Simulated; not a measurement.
**In4Ag: random occupations of a lattice**

This session takes In4Ag and sets out to place the elements on a lattice in several ways and compare the relaxed cells.

All numbers below are computed with an electronic-structure code (DFT PBE, scalar-relativistic, plane waves, PAW).

**1. The starting structure**

The cell holds 20 atoms (Ag4In16): a = 8.089 Å, b = 8.089 Å, c = 8.089 Å, α = 80.92°, β = 80.92°, γ = 80.92°.

The sites of an ideal bcc lattice, at a guessed lattice constant, take 4 Ag, 16 In (sublattices apart by semicolons), with a shake of 0.02 Å. Warren-Cowley parameters of the first shell (negative: unlike neighbours preferred): Ag-In +0.14. In a cell this small the draw can fall short of the order aimed at.

As a file:

```cif
data_structure
_symmetry_space_group_name_H-M 'P 1'
_symmetry_Int_Tables_number 1
_cell_length_a 8.0887
_cell_length_b 8.0887
_cell_length_c 8.0887
_cell_angle_alpha 80.915
_cell_angle_beta 80.915
_cell_angle_gamma 80.915
_cell_volume 511.20
loop_
_atom_site_label
_atom_site_type_symbol
_atom_site_fract_x
_atom_site_fract_y
_atom_site_fract_z
_atom_site_occupancy
Ag1 Ag 0.49597 0.99931 0.50174 1
Ag2 Ag 0.10422 0.10011 0.60116 1
Ag3 Ag 0.59847 0.60438 0.60099 1
Ag4 Ag 0.69851 0.20318 0.70280 1
In1 In 0.00124 0.99866 0.00244 1
In2 In 0.49921 0.50164 0.99964 1
In3 In 0.60377 0.09669 0.10316 1
In4 In 0.10545 0.60004 0.09798 1
In5 In 0.20357 0.19750 0.20307 1
In6 In 0.70226 0.69593 0.20518 1
In7 In 0.80502 0.29541 0.30249 1
In8 In 0.30340 0.80460 0.30319 1
In9 In 0.40081 0.40143 0.40046 1
In10 In 0.99053 0.49898 0.49972 1
In11 In 0.90095 0.89845 0.39933 1
In12 In 0.20453 0.69740 0.70011 1
In13 In 0.30414 0.30242 0.79844 1
In14 In 0.79516 0.80282 0.80144 1
In15 In 0.89759 0.39954 0.90527 1
In16 In 0.40368 0.90095 0.89935 1
```

**2. Relaxing on a coarse mesh**

Cell and atoms move without symmetry, on a coarse mesh with loose thresholds.

Contents of input.yaml:

```yaml
crystal:
  lattice:
    - [-5.56700409, 5.56700409, -1.85566803]
    - [-5.56700409, -1.85566803, 5.56700409]
    - [1.85566803, 5.56700409, 5.56700409]
  atoms:
    - { symbol: Ag, position: [0.4959704697, 0.9993103111, 0.501744887] }
    - { symbol: Ag, position: [0.104222714, 0.1001055957, 0.601163954] }
    - { symbol: Ag, position: [0.5984717257, 0.6043821614, 0.6009924372] }
    - { symbol: Ag, position: [0.6985115856, 0.2031776898, 0.702795197] }
    - { symbol: In, position: [0.0012361413, 0.9986623816, 0.0024392637] }
    - { symbol: In, position: [0.4992105573, 0.5016432495, 0.9996375475] }
    - { symbol: In, position: [0.6037717692, 0.0966948764, 0.1031557187] }
    - { symbol: In, position: [0.1054472791, 0.6000394383, 0.0979811061] }
    - { symbol: In, position: [0.2035679507, 0.1974952252, 0.2030707339] }
    - { symbol: In, position: [0.7022603931, 0.6959250762, 0.2051844475] }
    - { symbol: In, position: [0.8050157095, 0.2954123024, 0.3024924505] }
    - { symbol: In, position: [0.3033961678, 0.8046014956, 0.3031899697] }
    - { symbol: In, position: [0.4008080199, 0.4014347876, 0.4004563317] }
    - { symbol: In, position: [0.9905302542, 0.498980242, 0.4997197954] }
    - { symbol: In, position: [0.9009481816, 0.8984497618, 0.3993330671] }
    - { symbol: In, position: [0.2045275361, 0.6973964368, 0.7001119603] }
    - { symbol: In, position: [0.3041419743, 0.3024249439, 0.7984408146] }
    - { symbol: In, position: [0.7951597794, 0.8028240097, 0.8014416626] }
    - { symbol: In, position: [0.8975948053, 0.3995434044, 0.9052719293] }
    - { symbol: In, position: [0.40368285, 0.9009502377, 0.8993481058] }
  symmetry: { detect: false }
basis:
  ecutwfc: 420
kpoints:
  mp_grid: { grid: [2, 2, 2], shift: [0.5, 0.5, 0.5] }
hamiltonian:
  xc: pbe
scf:
  occupations: { method: gaussian, width: 0.1 }
  lower_state_search: "off"
output:
  forces: true
  stress: true
  eigenvalues: true
relax:
  adjacent_minimum: "off"
  f_tol: 0.04
  max_steps: 50
  cell: { stress_tol: 0.3 }
```

The run is started by

```sh
$ dft run input.yaml --threads 4 --pin off --max-ram 9216MiB --backend cpu --events-out ev --progress --plain --runs-dir out
```

Output, cut to the lines that bear on the results:

```text
Warning: RAYON_NUM_THREADS=4 ignored (pool sized by the plan → 4); use --threads N
[...]
Pseudopotentials: kind: paw
Pseudopotential: Ag, paw, valence charge 19, recommended cutoff 420 eV (normal), Ag.paw
Pseudopotential: In, paw, valence charge 13, recommended cutoff 420 eV (normal), In.paw
Functional definition: PBE
[...]
Crystal: 20 atoms, lattice volume = 511.200 Å³
Basis set: ecut = 420 eV, 10001 PW (Γ), exchange–correlation on 120×120×120 points (8 copies of the dense FFT grid, shifted against one another)
Bands: 171, of which v1, the nominal top of the filled ones, is band 142 counted from 1 (141 counted from 0)
Symmetry: 1 space group operations
k-points: 4 of 8 (time reversal used)
[...]
relax step  16: F+E_penalty+E_count = -119927.84207063 eV  Δ(F+E_penalty+E_count) = -1.011e-1 eV  max|allowed force component| = 7.702e-2 eV/Å  Δτ_max = 0.2000 Å  P = +0.029 GPa  Ω = 516.082 Å³  energy of the carried Pulay correction = -1.384e-3 eV  (7 SCF iters, dr2 threshold 2.00e-6 eV, accepted)
[...]
relax step  21: F+E_penalty+E_count = -119927.90401616 eV  Δ(F+E_penalty+E_count) = -5.265e-3 eV  max|allowed force component| = 3.681e-2 eV/Å  Δτ_max = 0.1194 Å  P = +0.017 GPa  Ω = 518.320 Å³  energy of the carried Pulay correction = -2.010e-3 eV  (9 SCF iters, accepted)
[...]
relax step  22: F+E_penalty+E_count = -119927.90791271 eV  Δ(F+E_penalty+E_count) = -3.897e-3 eV  max|allowed force component| = 3.666e-2 eV/Å  Δτ_max = 0.0000 Å  P = +0.014 GPa  Ω = 518.320 Å³  stress off target by 9.42e-2 GPa  SCF on the basis re-selected at this cell (its energy is not [...]
```

[end of part 1 of 3]

Run times: 5 of the runs behind this (inputs of 20 atoms; 1 unconverged or failed) lasted 3.3 to 9.9 min of wall time each (median 3.4 min), on 4 threads of Arm Neoverse V1. Of these: PBE single point (3 runs), 3.3 to 3.4 min each; PBE cell relaxation, 7.2 min. This isn't a like-for-like benchmark. The hosts were shared, and the program was a development build.
